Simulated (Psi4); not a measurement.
**A workflow on CSe (SMILES [C][Se])**

Aim: a structure relaxation (singlet CSe, B97-3c/def2-mTZVP), then a single-point energy (doublet CSe+, UB97-3c/def2-mTZVP), then a geometry optimisation (doublet CSe+, UB97-3c/def2-mTZVP), then the energy (singlet CSe, B97-3c/def2-mTZVP) of CSe. 

The calculation is run with Psi4 1.11.

### 1 Starting point

The species is CSe (2 atoms), meant as a singlet with charge 0. As SMILES, `[C][Se]`. All atoms were displaced at random from a relaxed shape. The run starts from this shape.

Bond lengths: C1–Se2 1.696 Å.

### 2 A structure relaxation at B97-3c/def2-mTZVP (density fitting) (run 1)

File cse.xyz:

```xyz
2
CSe
C     -0.070833     0.002658    -0.017834
Se    -0.013372    -0.023568     1.677313
```

File calc.py:

```python
import psi4

psi4.set_memory(1600000000)
psi4.set_num_threads(1)
psi4.set_output_file('psi4.out', False)

with open('cse.xyz') as f:
    atoms = ''.join(f.readlines()[2:])
mol = psi4.geometry('0 1\n' + atoms + '')

psi4.set_options({
    'reference': 'rks',
})

result, w = psi4.optimize('b97-3c', return_wfn=True)
print(f'total energy {result:.8f} hartree = {result * 27.211386:.5f} eV')
print(mol.to_string(dtype='xyz', units='Angstrom'))
```

On the command line:

```sh
$ python calc.py
```

psi4.out:

```text
[...]
  Running in c2v symmetry.
[...]
  Nuclear repulsion =   63.638899225416999
[...]
  Multiplicity = 1
[...]
  Nalpha       = 20
  Nbeta        = 20
[...]
    Number of basis functions: 55
[...]
   @DF-RKS iter   1: -2439.64177069069865   -1.89874e+00   6.64013e-02 ADIIS/DIIS
[...]
   @DF-RKS iter   7: -2440.39369466868902   -2.72848e-12   7.11062e-09 DIIS
[...]
  @DF-RKS Final Energy: -2440.39369466868902
   => Energetics <=
    Nuclear Repulsion Energy =             64.2718233167864952
    One-Electron Energy =               -3522.6226195870140145
    Two-Electron Energy =                1111.2964274682485666
    DFT Exchange-Correlation Energy =     -93.3313551861309918
    Empirical Dispersion Energy =          -0.0079706805790420
    VV10 Nonlocal Energy =                  0.0000000000000000
    Total Energy =                      -2440.3936946686890224
[...]
 Multipole Moments:
 ------------------------------------------------------------------------------------
     Multipole            Electronic (a.u.)      Nuclear  (a.u.)        Total (a.u.)
 ------------------------------------------------------------------------------------
 L = 1.  Multiply by 2.5417464519 to convert [e a0] to [Debye]
 Dipole X            :          0.0000000            0.0000000            0.0000000
 Dipole Y            :          0.0000000           -0.0000000           -0.0000000
 Dipole Z            :          3.2789622           -2.4689752            0.8099870
 Magnitude           :                                                    0.8099870
[...]
  -Total Gradient:
     Atom            X                  Y                   Z
    ------   -----------------  -----------------  -----------------
       1        0.000000000000    -0.000000000000    -0.000065609876
       2        0.000000000000     0.000000000000     0.000044085624
[...]
    Final optimized geometry and variables:
    Molecular point group: c2v
    Full point group: C_inf_v
    Geometry (in Angstrom), charge = 0, multiplicity = 1:
    C           -0.000000000000     0.000000000000    -1.460338959463
    SE           0.000000000000     0.000000000000     0.219279657308
[...]
```

Standard output:

```text
Optimizer: Optimization complete!
total energy -2440.39369467 hartree = -66406.49482 eV
2
0 1 CSe
C                     0.000000000000     0.000000000000    -1.460338959463
Se                    0.000000000000     0.000000000000     0.219279657308
```

Wall time 7.2 s (1 thread of Intel Xeon 6975P-C (Granite Rapids), shared host); peak memory 0.3 GiB.

Step by step:

```
step  energy from the first frame kept (eV)  largest force (eV/Å)
   0                                 0.0000                0.6479
   1                                -0.0055                0.0635
   2                                -0.0055                0.0034
```

After the run. Bond lengths: C1–Se2 1.680 Å.

### 3 The doublet cation: a single-point energy at UB97-3c/def2-mTZVP (density fitting) (run 2)

File cse.xyz:

```xyz
2
CSe
C     -0.070341     0.002433    -0.003320
Se    -0.013446    -0.023534     1.675134
```

File job.py:

```python
import psi4

psi4.set_memory(1600000000)
psi4.set_num_threads(1)
psi4.set_output_file('output.dat', False)

with open('cse.xyz') as f:
    atoms = ''.join(f.readlines()[2:])
m = psi4.geometry('1 2\n' + atoms + '')

psi4.set_options({
    'reference': 'uks',
})

e, wfn = psi4.energy('b97-3c', molecule=m, return_wfn=True)
print(f'total energy {e:.8f} hartree = {e * 27.211386:.5f} eV')
for k, v in sorted(psi4.core.scalar_variables().items()):
    print(f'{k:45s} {v:18.10f}')
```

On the command line:

```sh
$ python job.py
```

output.dat:

```text
[...]
  Running in c2v symmetry.
[...]
  Nuclear repulsion =   64.271818094757748
[...]
  Multiplicity = 2
[...]
  Nalpha       = 20
  Nbeta        = 19
[...]
    Number of basis functions: 55
[...]
   @DF-UKS iter   1: -2439.30965951516691   -1.54445e+00   6.52599e-02 ADIIS/DIIS
[...]
   @DF-UKS iter  12: -2439.99681016577460   -1.83718e-09   1.87397e-07 DIIS
[...]
   @S^2 Observed:                8.380315954E-01
[...]
    Orbital Energies [Eh]
    ---------------------
    Alpha Occupied:
       1A1  -452.321179     2A1   -57.881301     3A1   -52.068541
       1B2   -52.066962     1B1   -52.066962     4A1   -10.349666
       5A1    -7.944292     6A1    -5.940583     2B2    -5.934911
       2B1    -5.934911     7A1    -2.382462     3B1    -2.378945
       3B2    -2.378945     1A2    -2.374038     8A1    -2.374034
       9A1    -1.042272    10A1    -0.790372    11A1    -0.623368
       4B1    -0.591860     4B2    -0.591860
    Alpha Virtual:
       5B2    -0.431540     5B1    -0.431540    12A1    -0.226285
      13A1    -0.108746     6B1    -0.028510     6B2    -0.028510
[...]
  @DF-UKS Final Energy: -2439.99681016577460
   => Energetics <=
    Nuclear Repulsion Energy =             64.2718180947577480
    One-Electron Energy =               -3509.8742684422677485
    Two-Electron Energy =                1098.6529844394829070
    DFT Exchange-Correlation Energy =     -93.0393735793780507
    Empirical Dispersion Energy =          -0.0079706783688166
    VV10 Nonlocal Energy =                  0.0000000000000000
    Total Energy =                      -2439.9968101657746047
  UHF NO Occupations:
  HONO-2 :    4 B1 1.9782874
  HONO-1 :    4 B2 1.9782874
[...]
 Multipole Moments:
 ------------------------------------------------------------------------------------
     Multipole            Electronic (a.u.)      Nuclear  (a.u.)        Total (a.u.)
 ------------------------------------------------------------------------------------
 L = 1.  Multiply by 2.5417464519 to convert [e a0] to [Debye]
 Dipole X            :          0.0000000            0.0000000            0.0000000
 Dipole Y            :          0.0000000            0.0000000            0.0000000
 Dipole Z            :          2.0717379           -2.4689754           -0.3972375
 Magnitude           :                                                    0.3972375
[...]
```

Standard output:

```text
total energy -2439.99681017 hartree = -66395.69504 eV
B973C DISPERSION CORRECTION ENERGY                 -0.0029784123
CURRENT ENERGY                                  -2439.9968101658
CURRENT REFERENCE ENERGY                        -2439.9968101658
DD SOLVATION ENERGY                                 0.0000000000
DFT FUNCTIONAL TOTAL ENERGY                     -2439.9888394874
DFT TOTAL ENERGY                                -2439.9968101658
DFT VV10 ENERGY                                     0.0000000000
DFT XC ENERGY                                     -93.0393735794
DISPERSION CORRECTION ENERGY                       -0.0079706784
GRID ELECTRONS ALPHA                               19.9999990708
GRID ELECTRONS BETA                                18.9999990961
GRID ELECTRONS TOTAL                               38.9999981669
NUCLEAR REPULSION ENERGY                           64.2718180948
ONE-ELECTRON ENERGY                             -3509.8742684423
PCM POLARIZATION ENERGY                             0.0000000000
PE ENERGY                                           0.0000000000
SCF ITERATION ENERGY                            -2439.9968101658
SCF ITERATIONS                                     12.0000000000
SCF TOTAL ENERGY                                -2439.9968101658
TWO-ELECTRON ENERGY                              1098.6529844395
XC GRID RADIAL POINTS                              75.0000000000
XC GRID SPHERICAL POINTS                          302.0000000000
XC GRID TOTAL POINTS                            42340.0000000000
```

It took 3.6 s on 1 thread of Intel Xeon 6975P-C (Granite Rapids), shared host; peak memory 0.28 GiB.

### 4 The doublet cation: a structure relaxation at UB97-3c/def2-mTZVP (density fitting) (run 3)

File job.dat:

```
memory 1600 MB

molecule mol {
  1 2
  C     -0.070341     0.002433    -0.003320
  Se    -0.013446    -0.023534     1.675134
  symmetry c1
}

set {
  reference uks
}

energy_value, wavefunction = opt("b97-3c", return_wfn=True)
print_variables()
```

On the command line:

```sh
$ psi4 -i job.dat -o job.out -n 1
```

job.out:

```text
[...]
  Running in c1 symmetry.
[...]
  Nuclear repulsion =   64.271818094757748
[...]
  Multiplicity = 2
[...]
  Nalpha       = 20
  Nbeta        = 19
[...]
    Number of basis functions: 55
[...]
   @DF-UKS iter   1: -2439.30965951494591   -1.54445e+00   3.81359e-02 ADIIS/DIIS
[...]
   @DF-UKS iter   8: -2439.99873445161211   -1.00044e-11   2.32780e-09 DIIS
[...]
   @S^2 Observed:                8.181741993E-01
[...]
    Orbital Energies [Eh]
    ---------------------
    Alpha Occupied:
       1A   -452.319560     2A    -57.880426     3A    -52.067282
       4A    -52.066155     5A    -52.066155     6A    -10.342756
       7A     -7.944190     8A     -5.940002     9A     -5.935115
      10A     -5.935115    11A     -2.382744    12A     -2.378859
      13A     -2.378859    14A     -2.374494    15A     -2.374491
      16A     -1.054920    17A     -0.785917    18A     -0.623031
      19A     -0.598970    20A     -0.598970
    Alpha Virtual:
      21A     -0.425487    22A     -0.425487    23A     -0.211680
      24A     -0.111159    25A     -0.030649    26A     -0.030649
[...]
  @DF-UKS Final Energy: -2439.99873445161211
   => Energetics <=
    Nuclear Repulsion Energy =             66.2286787989714583
    One-Electron Energy =               -3513.7519917479280593
    Two-Electron Energy =                1100.6008656295832679
    DFT Exchange-Correlation Energy =     -93.0674436724422236
    Empirical Dispersion Energy =          -0.0088434597963255
    VV10 Nonlocal Energy =                  0.0000000000000000
    Total Energy =                      -2439.9987344516121084
  UHF NO Occupations:
  HONO-2 :   18  A 1.9832959
  HONO-1 :   19  A 1.9832959
[...]
 Multipole Moments:
 ------------------------------------------------------------------------------------
     Multipole            Electronic (a.u.)      Nuclear  (a.u.)        Total (a.u.)
 ------------------------------------------------------------------------------------
 L = 1.  Multiply by 2.5417464519 to convert [e a0] to [Debye]
 Dipole X            :          0.0000000            0.0000000            0.0000000
 Dipole Y            :         -0.0000000            0.0000000           -0.0000000
 Dipole Z            :          2.0397910           -2.3960245           -0.3562335
 Magnitude           :                                                    0.3562335
[...]
  -Total Gradient:
     Atom            X                  Y                   Z
    ------   -----------------  -----------------  -----------------
       1        0.000000000000     0.000000000000     0.000086673094
       2        0.000000000001     0.000000000001    -0.000083304703
[...]
```

Standard output:

```text
Optimizer: Optimization complete!
```

It took 7.8 s on 1 thread of Intel Xeon 6975P-C (Granite Rapids), shared host; peak memory 0.31 GiB.

Step by step:

```
step  energy from the first frame kept (eV)  largest force (eV/Å)
   0                                 0.0000                2.0109
   1                                -0.0520                0.1768
   2                                -0.0524                0.0275
   3                                -0.0524                0.0045
```

After the run. Bond lengths: C1–Se2 1.630 Å.

### 5 A single-point energy at B97-3c/def2-mTZVP (density fitting) (run 4)

File cse.dat:

```
memory 1.6 GB

molecule mol {
  C
  Se 1 r2

  r2 = 1.62999
  units angstrom
  symmetry c1
}


energy('b97-3c')
```

On the command line:

```sh
$ psi4 -n 1 cse.dat cse.out
```

cse.out:

```text
[...]
  Running in c1 symmetry.
[...]
  Nuclear repulsion =   66.228719793790162
[...]
  Multiplicity = 1
[...]
  Nalpha       = 20
  Nbeta        = 20
[...]
    Number of basis functions: 55
[...]
   @DF-RKS iter   1: -2439.64003787161391   -1.80503e+00   3.85948e-02 ADIIS/DIIS
[...]
   @DF-RKS iter   9: -2440.39170799894691   -7.96581e-09   3.13480e-08 DIIS
[...]
    Orbital Energies [Eh]
    ---------------------
    Doubly Occupied:
       1A   -451.993510     2A    -57.557811     3A    -51.743900
       4A    -51.743900     5A    -51.742774     6A     -9.988357
       7A     -7.623096     8A     -5.616043     9A     -5.616043
      10A     -5.615130    11A     -2.059239    12A     -2.057233
      13A     -2.057230    14A     -2.057095    15A     -2.057095
      16A     -0.745321    17A     -0.469911    18A     -0.305498
      19A     -0.305498    20A     -0.259402
[...]
  @DF-RKS Final Energy: -2440.39170799894691
   => Energetics <=
    Nuclear Repulsion Energy =             66.2287197937901624
    One-Electron Energy =               -3526.4928191124113255
    Two-Electron Energy =                1113.2413291751740871
    DFT Exchange-Correlation Energy =     -93.3600943765395925
    Empirical Dispersion Energy =          -0.0088434789606223
    VV10 Nonlocal Energy =                  0.0000000000000000
    Total Energy =                      -2440.3917079989469130
[...]
 Multipole Moments:
 ------------------------------------------------------------------------------------
     Multipole            Electronic (a.u.)      Nuclear  (a.u.)        Total (a.u.)
 ------------------------------------------------------------------------------------
 L = 1.  Multiply by 2.5417464519 to convert [e a0] to [Debye]
 Dipole X            :          0.0000000            0.0000000            0.0000000
 Dipole Y            :          0.0000000            0.0000000            0.0000000
 Dipole Z            :          3.2734986           -2.3960230            0.8774755
 Magnitude           :                                                    0.8774755
[...]
```

Run time: 3.3 s. Hardware: 1 thread of Intel Xeon 6975P-C (Granite Rapids), shared host; peak memory 0.28 GiB.

### 6 Results

```
                                                               quantity           value
                      run 1, B97-3c/def2-mTZVP: total energy at the end  -2440.39369 Eh
                                run 1, B97-3c/def2-mTZVP: dipole moment          2.06 D
                                  run 1, B97-3c/def2-mTZVP: HOMO energy        -7.19 eV
                                  run 1, B97-3c/def2-mTZVP: LUMO energy        -3.42 eV
                                run 1, B97-3c/def2-mTZVP: HOMO–LUMO gap         3.78 eV
                                  run 1, B97-3c/def2-mTZVP: bond length         1.680 Å
                                    doublet cation, run 2: total energy  -2439.99681 Eh
              doublet cation, run 2: HOMO energy (highest over α and β)       -15.78 eV
               doublet cation, run 2: LUMO energy (lowest over α and β)       -14.50 eV
                                            doublet cation, run 2: ⟨S²⟩           0.838
                         doublet cation, run 3: total energy at the end  -2439.99873 Eh
              doublet cation, run 3: HOMO energy (highest over α and β)       -15.96 eV
               doublet cation, run 3: LUMO energy (lowest over α and β)       -14.46 eV
                                     doublet cation, run 3: bond length         1.630 Å
                                            doublet cation, run 3: ⟨S²⟩           0.818
                                 run 4, B97-3c/def2-mTZVP: total energy  -2440.39171 Eh
                                run 4, B97-3c/def2-mTZVP: dipole moment          2.23 D
                                  run 4, B97-3c/def2-mTZVP: HOMO energy        -7.06 eV
                                  run 4, B97-3c/def2-mTZVP: LUMO energy        -3.24 eV
                                run 4, B97-3c/def2-mTZVP: HOMO–LUMO gap         3.82 eV
adiabatic ionisation energy (to the doublet cation, no zero-point term)       10.747 eV
```

What this shows: The adiabatic ionisation energy (to the doublet cation, no zero-point term) is 10.75 eV (1037 kJ/mol). The optimisation (run 1, B97-3c/def2-mTZVP) took 3 steps and changed the energy by -0.006 eV. The optimisation (doublet cation, run 3) took 4 steps and changed the energy by -0.052 eV.
